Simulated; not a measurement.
# BiBr3: which structure is lowest, part 3 of 3

2 trial structures of BiBr3 are relaxed, then compared.

DFT PBE, scalar-relativistic, plane waves, PAW. The steps go on from the part before.

## 7. Rough relaxation on the coarse mesh (candidate B)

The input, input.yaml:

```yaml
crystal:
  lattice:
    - [0.0, 4.2026894275, 4.2026894275]
    - [4.2026894275, 0.0, 4.2026894275]
    - [4.2026894275, 4.2026894275, 0.0]
  atoms:
    - { symbol: Bi, position: [0.0, 0.0, 0.0] }
    - { symbol: Br, position: [0.5, 0.5, 0.5] }
    - { symbol: Br, position: [0.25, 0.25, 0.25] }
    - { symbol: Br, position: [0.75, 0.75, 0.75] }
basis:
  ecutwfc: 420
kpoints:
  mp_grid: { grid: [4, 4, 4] }
hamiltonian:
  xc: pbe
scf:
  occupations: { method: gaussian, width: 0.1 }
  lower_state_search: "off"
output:
  forces: true
  stress: true
  eigenvalues: true
relax:
  adjacent_minimum: "off"
  f_tol: 0.04
  max_steps: 70
  cell: { stress_tol: 0.4 }
```

Launch:

```sh
$ dft run input.yaml --threads 1 --pin off --max-ram 2560MiB --backend cpu --events-out ev --progress --plain --runs-dir out
```

What it wrote:

```text
Warning: RAYON_NUM_THREADS=1 ignored (pool sized by the plan → 1); use --threads N
Engine: dft, aarch64-unknown-linux-gnu
Pseudopotentials: kind: paw
Pseudopotential: Bi, paw, valence charge 15, recommended cutoff 420 eV (normal), Bi.paw
Pseudopotential: Br, paw, valence charge 7, recommended cutoff 420 eV (normal), Br.paw
Functional definition: PBE
  parameter kappa = 0.804
  parameter beta = 0.06672455060314922
  exchange = pbe_x(kappa = kappa, mu = beta*pi^2/3)
  correlation = pbe_c(beta = beta)
Crystal: 4 atoms, lattice volume = 148.461 Å³
Basis set: ecut = 420 eV, 2891 PW (Γ), exchange–correlation on 80×80×80 points (8 copies of the dense FFT grid, shifted against one another)
Bands: 22, of which v1, the nominal top of the filled ones, is band 18 counted from 1 (17 counted from 0)
Symmetry: 48 space group operations
Space group: Fm-3m (ITA 225), of the structure as read, at distance tolerance 5.3e-5 Å
k-points: 8 of 64
Non-local potential: Bi, projectors of the file, l = 0: 2, l = 1: 2, l = 2: 2, l = 3: 2
Non-local potential: Br, projectors of the file, l = 0: 2, l = 1: 2, l = 2: 2
PAW form: soft (Blöchl's): semilocal exchange-correlation on the pseudo side does not see the compensation charge
PAW one-centre angular grid: Bi, 590 points (default); XC on 64 Gauss nodes
PAW one-centre angular grid: Br, 110 points (default); XC on 64 Gauss nodes
Initial density: superposition of atomic densities (neutral atoms: chi_scale 0, normalization atom), corrected by the library's trained network
Initial wavefunctions: pseudopotential atomic-orbital guess
Functional: x = pbe(κ = 0.804, μ = 0.2195149727645171), c = pbe(β = 0.06672455060314922)
SCF iter   1: F=—  HF=-20745.604823 eV  |F-HF|=—  |Δ(HF+E_count)|=         —  Δρ=1.44e-3  dr2=8.17e-3  ethr=1.77e-3  ⟨swp⟩=7.9  Hψ=1006  notcnv=0
preconditioner: auto → Resta (q_TF=auto, 2.154 Å⁻¹)  ε∞=5.3  [insulator: Δε(μ)=0.133 eV  Ē_g=7.464 eV  σ=0.100 eV  W_gap=0.65  n_scr=26 (ndim 8)  ℏωp=15.5 eV  f_vac=0.000  D(μ)=1.61/eV (n_scr^D=8)  ε∞_Penn≈5.3]
SCF iter   2: F=—  HF=-20745.604322 eV  |F-HF|=—  |Δ(HF+E_count)|=   5.01e-4  Δρ=6.81e-4  dr2=1.75e-3  ethr=2.27e-5  ⟨swp⟩=2.1  Hψ=360  notcnv=0
SCF iter   3: F=—  HF=-20745.604605 eV  |F-HF|=—  |Δ(HF+E_count)|=   2.83e-4  Δρ=1.63e-4  dr2=4.89e-5  ethr=4.85e-6  ⟨swp⟩=1.4  Hψ=206  notcnv=0
SCF iter   4: F=—  HF=-20745.604687 eV  |F-HF|=—  |Δ(HF+E_count)|=   8.25e-5  Δρ=5.86e-5  dr2=7.69e-6  ethr=1.36e-7  ⟨swp⟩=2.4  Hψ=291  notcnv=0
SCF iter   5: F=—  HF=-20745.604695 eV  |F-HF|=—  |Δ(HF+E_count)|=   7.33e-6  Δρ=1.65e-5  dr2=5.33e-7  ethr=2.14e-8  ⟨swp⟩=2.0  Hψ=265  notcnv=0
SCF iter   6: F=-20745.604695 eV  HF=-20745.604695 eV  |F-HF|=8.38e-9  |Δ(HF+E_count)|=   1.68e-7  Δρ=3.38e-6  dr2=2.08e-8  ethr=2.78e-10  ⟨swp⟩=9.0  Hψ=987  notcnv=0
SCF 1 converged in 6 iterations: F = -20745.604695 eV  dr2 = 2.08e-8
relax step   1: F+E_penalty+E_count = -20745.60469481 eV  Δ(F+E_penalty+E_count) = +0.000e0 eV  max|allowed force component| = 2.313e-17 eV/Å  Δτ_max = 0.0000 Å  P = -6.493 GPa  Ω = 148.461 Å³  (6 SCF iters, dr2 threshold 1.00e-7 eV, accepted)
Crystal: 4 atoms, lattice volume = 127.790 Å³
Basis set: ecut = 420 eV, 2445 PW (Γ), exchange–correlation on 80×80×80 points (8 copies of the dense FFT grid, shifted against one another)
Initial density: handed on by an earlier stage of this run
Initial wavefunctions: those handed on with the density
iter 1 solved again at ethr=1.39e-4 eV; its pass at ethr=3.10e-3 eV (dr2=5.00e-2 eV) is discarded
SCF iter   1: F=—  HF=-20746.404078 eV  |F-HF|=—  |Δ(HF+E_count)|=         —  Δρ=4.03e-3  dr2=4.90e-2  ethr=1.39e-4  ⟨swp⟩=1.9  Hψ=1236  notcnv=0
preconditioner: auto → none  [insulator: Δε(μ)=0.169 eV  Ē_g=7.968 eV  σ=0.100 eV  W_gap=0.77  n_scr=14 (ndim 8)  ℏωp=16.7 eV  f_vac=0.000  D(μ)=1.07/eV (n_scr^D=0)  ε∞_Penn≈5.4]
SCF iter   2: F=—  HF=-20746.393876 eV  |F-HF|=—  |Δ(HF+E_count)|=   1.02e-2  Δρ=1.75e-3  dr2=5.61e-3  ethr=1.36e-4  ⟨swp⟩=1.9  Hψ=269  notcnv=0
SCF iter   3: F=—  HF=-20746.393567 eV  |F-HF|=—  |Δ(HF+E_count)|=   3.08e-4  Δρ=3.81e-4  dr2=1.83e-4  ethr=1.56e-5  ⟨swp⟩=2.1  Hψ=219  notcnv=0
SCF iter   4: F=—  HF=-20746.393718 eV  |F-HF|=—  |Δ(HF+E_count)|=   1.50e-4  Δρ=6.45e-5  dr2=1.03e-5  ethr=5.09e-7  ⟨swp⟩=2.2  Hψ=275  notcnv=0
iter 5 did not close the SCF: its close was put off for the readings that it lacked (scf_convergence_deferred on its scf_iter line)
SCF iter   5: F=-20746.393717 eV  HF=-20746.393717 eV  |F-HF|=1.70e-8  |Δ(HF+E_count)|=   6.22e-7  Δρ=9.31e-6  dr2=1.35e-7  ethr=2.85e-8  ⟨swp⟩=2.1  Hψ=284  notcnv=0
SCF iter   6: F=-20746.393717 eV  HF=-20746.393717 eV  |F-HF|=3.82e-9  |Δ(HF+E_count)|=   6.39e-8  Δρ=1.49e-6  dr2=5.94e-9  ethr=3.75e-10  ⟨swp⟩=6.1  Hψ=989  notcnv=0
SCF 2 converged in 6 iterations: F = -20746.393717 eV  dr2 = 5.94e-9
relax step   2: F+E_penalty+E_count = -20746.39371707 eV  Δ(F+E_penalty+E_count) = -7.890e-1 eV  max|allowed force component| = 1.897e-16 eV/Å  Δτ_max = 0.0000 Å  P = -5.356 GPa  Ω = 127.790 Å³  energy of the carried Pulay correction = +1.813e-3 eV  (6 SCF iters, dr2 threshold 4.00e-7 eV, accepted)
Crystal: 4 atoms, lattice volume = 109.132 Å³
Basis set: ecut = 420 eV, 2109 PW (Γ), exchange–correlation on 80×80×80 points (8 copies of the dense FFT grid, shifted against one another)
iter 1 solved again at ethr=1.84e-4 eV; its pass at ethr=3.10e-3 eV (dr2=6.61e-2 eV) is discarded
SCF iter   1: F=—  HF=-20746.840924 eV  |F-HF|=—  |Δ(HF+E_count)|=         —  Δρ=4.86e-3  dr2=6.58e-2  ethr=1.84e-4  ⟨swp⟩=1.9  Hψ=1195  notcnv=0
preconditioner: auto → none  [insulator: Δε(μ)=0.269 eV  Ē_g=8.607 eV  σ=0.100 eV  W_gap=0.94  n_scr=14 (ndim 8)  ℏωp=18.1 eV  f_vac=0.000  D(μ)=0.34/eV (n_scr^D=0)  ε∞_Penn≈5.4]
SCF iter   2: F=—  HF=-20746.824489 eV  |F-HF|=—  |Δ(HF+E_count)|=   1.64e-2  Δρ=2.08e-3  dr2=7.04e-3  ethr=1.83e-4  ⟨swp⟩=2.0  Hψ=283  notcnv=0
SCF iter   3: F=—  HF=-20746.823356 eV  |F-HF|=—  |Δ(HF+E_count)|=   1.13e-3  Δρ=4.43e-4  dr2=1.56e-4  ethr=1.96e-5  ⟨swp⟩=1.9  Hψ=220  notcnv=0
SCF iter   4: F=—  HF=-20746.823534 eV  |F-HF|=—  |Δ(HF+E_count)|=   1.78e-4  Δρ=9.35e-5  dr2=1.13e-5  ethr=4.33e-7  ⟨swp⟩=2.2  Hψ=315  notcnv=0
iter 5 did not close the SCF: its close was put off for the readings that it lacked (scf_convergence_deferred on its scf_iter line)
SCF iter   5: F=-20746.823541 eV  HF=-20746.823541 eV  |F-HF|=4.04e-9  |Δ(HF+E_count)|=   7.07e-6  Δρ=9.16e-6  dr2=1.09e-7  ethr=3.14e-8  ⟨swp⟩=2.8  Hψ=339  notcnv=0
SCF iter   6: F=-20746.823542 eV  HF=-20746.823541 eV  |F-HF|=6.48e-10  |Δ(HF+E_count)|=   5.01e-8  Δρ=1.04e-6  dr2=7.57e-10  ethr=3.04e-10  ⟨swp⟩=5.6  Hψ=947  notcnv=0
SCF 3 converged in 6 iterations: F = -20746.823542 eV  dr2 = 7.57e-10
relax step   3: F+E_penalty+E_count = -20746.82354150 eV  Δ(F+E_penalty+E_count) = -4.298e-1 eV  max|allowed force component| = 2.405e-16 eV/Å  Δτ_max = 0.0000 Å  P = -1.230 GPa  Ω = 109.132 Å³  energy of the carried Pulay correction = +3.701e-3 eV  (6 SCF iters, dr2 threshold 4.00e-7 eV, accepted)
Crystal: 4 atoms, lattice volume = 104.590 Å³
Basis set: ecut = 420 eV, 2085 PW (Γ), exchange–correlation on 80×80×80 points (8 copies of the dense FFT grid, shifted against one another)
iter 1 solved again at ethr=1.85e-5 eV; its pass at ethr=3.10e-3 eV (dr2=6.66e-3 eV) is discarded
SCF iter   1: F=—  HF=-20746.835115 eV  |F-HF|=—  |Δ(HF+E_count)|=         —  Δρ=1.49e-3  dr2=6.39e-3  ethr=1.85e-5  ⟨swp⟩=2.0  Hψ=1169  notcnv=0
preconditioner: auto → none  [insulator: Δε(μ)=0.368 eV  Ē_g=8.836 eV  σ=0.100 eV  W_gap=0.99  n_scr=14 (ndim 8)  ℏωp=18.5 eV  f_vac=0.000  D(μ)=0.07/eV (n_scr^D=0)  ε∞_Penn≈5.4]
SCF iter   2: F=—  HF=-20746.833413 eV  |F-HF|=—  |Δ(HF+E_count)|=   1.70e-3  Δρ=6.42e-4  dr2=7.15e-4  ethr=1.78e-5  ⟨swp⟩=2.2  Hψ=231  notcnv=0
SCF iter   3: F=—  HF=-20746.833281 eV  |F-HF|=—  |Δ(HF+E_count)|=   1.32e-4  Δρ=1.16e-4  dr2=9.33e-6  ethr=1.99e-6  ⟨swp⟩=2.1  Hψ=250  notcnv=0
SCF iter   4: F=—  HF=-20746.833229 eV  |F-HF|=—  |Δ(HF+E_count)|=   5.21e-5  Δρ=3.17e-5  dr2=7.67e-7  ethr=2.59e-8  ⟨swp⟩=2.1  Hψ=329  notcnv=0
iter 5 did not close the SCF: its close was put off for the readings that it lacked (scf_convergence_deferred on its scf_iter line)
SCF iter   5: F=-20746.833230 eV  HF=-20746.833230 eV  |F-HF|=3.71e-10  |Δ(HF+E_count)|=   1.04e-6  Δρ=2.03e-6  dr2=4.80e-9  ethr=2.13e-9  ⟨swp⟩=2.9  Hψ=326  notcnv=0
SCF iter   6: F=-20746.833230 eV  HF=-20746.833230 eV  |F-HF|=4.73e-11  |Δ(HF+E_count)|=   2.32e-9  Δρ=3.81e-7  dr2=8.26e-11  ethr=1.33e-11  ⟨swp⟩=2.5  Hψ=744  notcnv=0
SCF 4 converged in 6 iterations: F = -20746.833230 eV  dr2 = 8.26e-11
relax step   4: F+E_penalty+E_count = -20746.83322956 eV  Δ(F+E_penalty+E_count) = -9.688e-3 eV  max|allowed force component| = 2.729e-16 eV/Å  Δτ_max = 0.0000 Å  P = +0.663 GPa  Ω = 104.590 Å³  energy of the carried Pulay correction = +4.202e-3 eV  (6 SCF iters, dr2 threshold 4.00e-7 eV, accepted)
Crystal: 4 atoms, lattice volume = 106.070 Å³
iter 1 solved again at ethr=2.37e-6 eV; its pass at ethr=3.10e-3 eV (dr2=8.54e-4 eV) is discarded
SCF iter   1: F=—  HF=-20746.836312 eV  |F-HF|=—  |Δ(HF+E_count)|=         —  Δρ=5.05e-4  dr2=7.70e-4  ethr=2.37e-6  ⟨swp⟩=2.4  Hψ=1177  notcnv=0
preconditioner: auto → none  [insulator: Δε(μ)=0.395 eV  Ē_g=8.801 eV  σ=0.100 eV  W_gap=0.99  n_scr=14 (ndim 8)  ℏωp=18.4 eV  f_vac=0.000  D(μ)=0.04/eV (n_scr^D=0)  ε∞_Penn≈5.4]
SCF iter   2: F=—  HF=-20746.836107 eV  |F-HF|=—  |Δ(HF+E_count)|=   2.05e-4  Δρ=2.19e-4  dr2=8.62e-5  ethr=2.14e-6  ⟨swp⟩=2.1  Hψ=230  notcnv=0
SCF iter   3: F=—  HF=-20746.836043 eV  |F-HF|=—  |Δ(HF+E_count)|=   6.46e-5  Δρ=3.91e-5  dr2=1.01e-6  ethr=2.39e-7  ⟨swp⟩=2.1  Hψ=241  notcnv=0
iter 4 did not close the SCF: its close was put off for the readings that it lacked (scf_convergence_deferred on its scf_iter line)
SCF iter   4: F=-20746.836045 eV  HF=-20746.836045 eV  |F-HF|=7.82e-8  |Δ(HF+E_count)|=   1.79e-6  Δρ=1.05e-5  dr2=8.37e-8  ethr=2.82e-9  ⟨swp⟩=2.8  Hψ=317  notcnv=0
iter 5 did not close the SCF: its close was put off for the readings that it lacked (scf_convergence_deferred on its scf_iter line)
SCF iter   5: F=-20746.836045 eV  HF=-20746.836045 eV  |F-HF|=3.60e-10  |Δ(HF+E_count)|=   1.04e-7  Δρ=8.97e-7  dr2=6.65e-10  ethr=2.33e-10  ⟨swp⟩=2.1  Hψ=312  notcnv=0
SCF iter   6: F=-20746.836045 eV  HF=-20746.836045 eV  |F-HF|=1.82e-11  |Δ(HF+E_count)|=  6.44e-10  Δρ=1.21e-7  dr2=8.93e-12  ethr=1.85e-12  ⟨swp⟩=2.0  Hψ=590  notcnv=0
SCF 5 converged in 6 iterations: F = -20746.836045 eV  dr2 = 8.93e-12
relax step   5: F+E_penalty+E_count = -20746.83604461 eV  Δ(F+E_penalty+E_count) = -2.815e-3 eV  max|allowed force component| = 2.405e-16 eV/Å  Δτ_max = 0.0000 Å  P = -0.008 GPa  Ω = 106.070 Å³  energy of the carried Pulay correction = +4.037e-3 eV  (6 SCF iters, dr2 threshold 4.00e-7 eV, accepted)
Basis set: ecut = 420 eV, 2085 PW (Γ), exchange–correlation on 72×72×72 points (8 copies of the dense FFT grid, shifted against one another)
Initial wavefunctions: pseudopotential atomic-orbital guess (no wavefunctions were taken with the density)
iter 1 solved again at ethr=2.79e-7 eV; its pass at ethr=3.10e-3 eV (dr2=1.00e-4 eV) is discarded
SCF iter   1: F=—  HF=-20746.832537 eV  |F-HF|=—  |Δ(HF+E_count)|=         —  Δρ=2.11e-4  dr2=7.44e-6  ethr=2.79e-7  ⟨swp⟩=3.9  Hψ=1575  notcnv=0
preconditioner: auto → none  [insulator: Δε(μ)=0.384 eV  Ē_g=8.794 eV  σ=0.100 eV  W_gap=0.99  n_scr=14 (ndim 8)  ℏωp=18.4 eV  f_vac=0.000  D(μ)=0.05/eV (n_scr^D=0)  ε∞_Penn≈5.4]
SCF iter   2: F=—  HF=-20746.832550 eV  |F-HF|=—  |Δ(HF+E_count)|=   1.38e-5  Δρ=1.02e-4  dr2=1.50e-6  ethr=2.07e-8  ⟨swp⟩=2.1  Hψ=267  notcnv=0
SCF iter   3: F=—  HF=-20746.832543 eV  |F-HF|=—  |Δ(HF+E_count)|=   7.26e-6  Δρ=1.45e-5  dr2=5.32e-8  ethr=4.16e-9  ⟨swp⟩=2.0  Hψ=255  notcnv=0
iter 4 did not close the SCF: its close was put off for the readings that it lacked (scf_convergence_deferred on its scf_iter line)
SCF iter   4: F=-20746.832543 eV  HF=-20746.832543 eV  |F-HF|=1.54e-9  |Δ(HF+E_count)|=   1.18e-7  Δρ=1.73e-6  dr2=1.13e-9  ethr=1.48e-10  ⟨swp⟩=2.2  Hψ=311  notcnv=0
iter 5 did not close the SCF: its close was put off for the readings that it lacked (scf_convergence_deferred on its scf_iter line)
SCF iter   5: F=-20746.832543 eV  HF=-20746.832543 eV  |F-HF|=1.09e-10  |Δ(HF+E_count)|=   1.56e-9  Δρ=3.81e-7  dr2=4.76e-11  ethr=3.15e-12  ⟨swp⟩=2.1  Hψ=270  notcnv=0
SCF iter   6: F=-20746.832543 eV  HF=-20746.832543 eV  |F-HF|=7.28e-12  |Δ(HF+E_count)|=  1.16e-10  Δρ=3.88e-8  dr2=1.91e-12  ethr=1.00e-12  ⟨swp⟩=4.5  Hψ=672  notcnv=0
SCF 6 converged in 6 iterations: F = -20746.832543 eV  dr2 = 1.91e-12
relax step   6: F+E_penalty+E_count = -20746.83254314 eV  Δ(F+E_penalty+E_count) = +3.501e-3 eV  max|allowed force component| = 2.868e-16 eV/Å  Δτ_max = 0.0000 Å  P = -0.020 GPa  Ω = 106.070 Å³  stress off target by 2.01e-2 GPa  SCF on the basis re-selected at this cell (its energy is not comparable with the rows above)  (6 SCF iters)
basis re-selected at this cell: Δ(F+E_penalty+E_count) = +3.501e-3 eV, ΔP = -0.012 GPa vs the last step (what re-selecting the basis moved, of the pressure what is left beyond the Pulay correction that the steps carried, after the strain that the cell walked since its last selection, with what the two solves' SCF thresholds leave and, on support functions, any second-order correction that the steps lacked; it is no measure of the basis error at this ecutwfc). The dense FFT grid was sized anew with the basis: this SCF ran on 36×36×36 points, the steps before it on 40×40×40, so part of this shift can come from that change (see relax.cell in the input reference). This SCF's stress stands 2.01e-2 GPa from its target on what of the cell is left free (relax.cell.stress_tol is 4.00e-1 GPa) and its largest allowed force component is 2.87e-16 eV/Å (relax.f_tol is 4.00e-2 eV/Å): within both
SCF converged after 6 iterations
Free energy (F): -20746.832543 eV
Harris-Foulkes:  -20746.832543 eV  (|F-HF|=7.28e-12)
Internal energy: -20746.832275 eV  (E = F + TS)
E sigma→0 (E₀):  -20746.832409 eV
Entropy (-TS):   -0.000268 eV (-0.067 meV/atom)
Fermi energy:    7.245827 eV
--- Per-component energies (eV) ---
  E_band       = -134.951164
  E_kinetic    = 697.306845
  E_local      = -2053.338448  (includes V_loc(G=0)·N_el)
  E_nonlocal   = 773.536469
  E_hartree    = 610.736587
  E_xc         = -942.504742
  E_vxc        = -452.020265  (∫ρ·V_xc dr)
  E_paw        = -17403.446527  (= ΣΔE_a)
  E_vpaw       = -321.908507  (= ΣTr[D̂ρ^β])
  E_aug_tail   = -0.000441  (compensation charges beyond the density's cutoff)
  E_ewald      = -2429.122018
  E_smearing   = -0.000268  (= −TS)
  E_closure    = -0.000000  (closes the sum)
  Σ components = -20746.832543   (vs F -20746.832543, Δ=0.00e0)
--- Forces (eV/Å), atoms counted from 1 ---
  atom   1  Bi    -0.00000000     0.00000000    -0.00000000
  atom   2  Br     0.00000000    -0.00000000     0.00000000
  atom   3  Br    -0.00000000    -0.00000000    -0.00000000
  atom   4  Br     0.00000000     0.00000000     0.00000000
  max |Σ_I F_I| component: 7.40e-17 eV/Å
--- Stress (GPa, compression-positive) ---
       -0.020087       0.000000       0.000000
        0.000000      -0.020087       0.000000
        0.000000       0.000000      -0.020087
  P = ⅓ Tr σ = -0.0201 GPa (-0.201 kbar)
--- Band table (eV; the first three rows and the last of 8) ---
  k-point 0: bands = ["-16.8281", "-16.8281", "-16.8258", "-16.8258", "-16.8258", "-8.4958", "-7.1831", "-5.8770", "-3.1245", "3.6989", "3.6989", "3.6989", "4.1998", "4.1998", "4.1998", "4.8759", "4.8759", "4.8759", "9.2059", "9.2059", "9.2059", "12.3459"]
  k-point 1: bands = ["-16.8282", "-16.8282", "-16.8265", "-16.8253", "-16.8253", "-8.2429", "-7.2860", "-6.0310", "-3.4362", "3.0448", "3.3946", "3.3946", "3.8829", "3.8829", "5.0566", "5.7284", "5.7284", "6.3952", "8.0368", "8.8933", "8.8933", "13.5956"]
  k-point 2: bands = ["-16.8282", "-16.8282", "-16.8272", "-16.8248", "-16.8248", "-7.7158", "-7.6398", "-6.2052", "-3.7618", "3.4024", "3.4024", "3.4295", "3.4295", "3.8981", "4.3152", "6.6758", "6.6758", "6.8280", "8.3585", "8.3585", "8.6942", "16.0782"]
  k-point 7: bands = ["-16.8285", "-16.8278", "-16.8264", "-16.8264", "-16.8241", "-7.5436", "-7.5436", "-6.4170", "-4.0346", "2.8020", "2.9556", "2.9556", "3.3326", "5.4162", "5.4352", "6.6157", "6.6157", "7.0541", "8.5235", "8.5235", "8.9315", "14.8132"]
--- Relaxed structure (5 steps of the walk, 5 accepted, 1 SCFs on fresh bases) ---
  F+E_penalty+E_count = -20746.83254314 eV   max|allowed force component| = 2.868e-16 eV/Å   (the final SCF, on the basis selected at the relaxed cell)
  cell:  # Å, volume = 106.0702 Å³
    - [1.1464586003846063e-34, 3.7571153504900954, 3.7571153504900954]
    - [3.7571153504900954, -4.713219023411519e-34, 3.7571153504900954]
    - [3.7571153504900954, 3.7571153504900954, 1.2993198683883756e-33]
  atoms:
    - { symbol: Bi, position: [1.7972435581890696e-34, -3.257951470024012e-34, -6.212782180565938e-34] }
    - { symbol: Br, position: [0.5, 0.5, 0.5] }
    - { symbol: Br, position: [0.25, 0.25, 0.25] }
    - { symbol: Br, position: [0.75, 0.75, 0.75] }
```

Run time: 13 s. Hardware: 1 thread of Arm Neoverse V1, shared host; peak memory 0.36 GiB.

Relaxation path:

| step | E - E(step 1) (eV/cell) | largest force component (eV/Å) | pressure (GPa) | volume (Å³) |
| --- | --- | --- | --- | --- |
| 1 | 0.0000 | 0.0000 | -6.49 | 148.46 |
| 2 | -0.7890 | 0.0000 | -5.36 | 127.79 |
| 3 | -1.2188 | 0.0000 | -1.23 | 109.13 |
| 4 | -1.2285 | 0.0000 | 0.66 | 104.59 |
| 5 | -1.2313 | 0.0000 | -0.01 | 106.07 |
| 6 | -1.2278 | 0.0000 | -0.02 | 106.07 |

Step 1 is the start. Step 6 repeats the geometry before it on a plane-wave basis chosen anew for that cell, so its energy need not be comparable with the rows above.

Lengths and angles in the start's conventional setting:

|  | before | after | change |
| --- | --- | --- | --- |
| a (Å) | 8.405 | 7.514 | -10.6 % |
| b (Å) | 8.405 | 7.514 | -10.6 % |
| c (Å) | 8.405 | 7.514 | -10.6 % |
| volume (Å³/atom) | 37.12 | 26.52 | -28.6 % |
| shortest distance (Å) | 3.640 | 3.254 | -10.6 % |
| space group (0.01 Å) | Fm-3m | Fm-3m | same |

The run keeps the 48 symmetry operations of the start, so it could not have lowered the symmetry.

## 8. Relaxing cell and atoms (candidate B)

The input, input.yaml:

```yaml
crystal:
  lattice:
    - [0.0, 3.7571153505, 3.7571153505]
    - [3.7571153505, 0.0, 3.7571153505]
    - [3.7571153505, 3.7571153505, 0.0]
  atoms:
    - { symbol: Bi, position: [0.0, 0.0, 0.0] }
    - { symbol: Br, position: [0.5, 0.5, 0.5] }
    - { symbol: Br, position: [0.25, 0.25, 0.25] }
    - { symbol: Br, position: [0.75, 0.75, 0.75] }
basis:
  ecutwfc: 420
kpoints:
  mp_grid: { grid: [8, 8, 8] }
hamiltonian:
  xc: pbe
scf:
  occupations: { method: gaussian, width: 0.02 }
output:
  forces: true
  stress: true
  eigenvalues: true
relax:
  adjacent_minimum: "off"
  f_tol: 0.01
  max_steps: 80
  cell: { stress_tol: 0.05 }
```

Launch:

```sh
$ dft run input.yaml --threads 1 --pin off --max-ram 2560MiB --backend cpu --events-out ev --progress --plain --runs-dir out
```

What it wrote, shortened:

```text
Warning: RAYON_NUM_THREADS=1 ignored (pool sized by the plan → 1); use --threads N
[...]
[... 4 set-up lines as earlier in the session ...]
[...]
Crystal: 4 atoms, lattice volume = 106.070 Å³
[...]
  F+E_penalty+E_count = -20746.86168550 eV   max|allowed force component| = 6.014e-17 eV/Å   (the final SCF, on the basis selected at the relaxed cell)
  cell:  # Å, volume = 106.0702 Å³
    - [0.0, 3.7571153505, 3.7571153505]
    - [3.7571153505, 0.0, 3.7571153505]
    - [3.7571153505, 3.7571153505, 0.0]
  atoms:
    - { symbol: Bi, position: [0.0, 0.0, 0.0] }
    - { symbol: Br, position: [0.5, 0.5, 0.5] }
    - { symbol: Br, position: [0.25, 0.25, 0.25] }
    - { symbol: Br, position: [0.75, 0.75, 0.75] }
```

Wall time 11 s (1 thread of Arm Neoverse V1, shared host); peak memory 0.38 GiB.

The steps of the relaxation:

```
step  energy from step 1 (eV/cell)  largest force component (eV/Å)  pressure (GPa)  volume (Å³)
   1                        0.0000                          0.0000           -0.03       106.07
   2                        0.0000                          0.0000           -0.03       106.07
```

Step 1 is the start. Step 2 repeats the geometry before it on a plane-wave basis chosen anew for that cell, so its energy need not be comparable with the rows above.

Lengths and angles in the start's conventional setting:

|  | before | after | change |
| --- | --- | --- | --- |
| a (Å) | 7.514 | 7.514 | 0.0 % |
| b (Å) | 7.514 | 7.514 | 0.0 % |
| c (Å) | 7.514 | 7.514 | 0.0 % |
| volume (Å³/atom) | 26.52 | 26.52 | 0.0 % |
| shortest distance (Å) | 3.254 | 3.254 | 0.0 % |
| space group (0.01 Å) | Fm-3m | Fm-3m | same |

The run keeps the 48 symmetry operations of the start, so it could not have lowered the symmetry.

## 9. What came out

This closing draws on all 3 parts.

Formation energies count from the elements, computed with the same settings in runs not shown here.

```
candidate                               start  space group at the end  atoms  volume (Å³/atom)  energy above the lowest (meV/atom)  gap on the mesh (eV)  formation energy (eV/atom)
        B   BiF3 (D0_3) type (Fm-3m, No. 225)                   Fm-3m      4             26.52                                 0.0                  0.40                      -0.192
        A  Cu3Au (L1_2) type (Pm-3m, No. 221)                   Pm-3m      4             27.13                               174.7                  0.00                      -0.017
```

In words: The lowest is B, in Fm-3m; A follows 175 meV/atom higher. The ranking holds among these candidates alone. With -0.19 eV/atom the lowest lies under the elements, which doesn't yet make it stable against other compounds of them. Spin-orbit coupling is left out, which matters for the bands of Bi.

These are semilocal Kohn-Sham gaps, which aren't the measured quantity. Such gaps usually fall short of the measured ones; spin-orbit coupling, left out here, narrows gaps with Bi, so the two errors partly cancel.
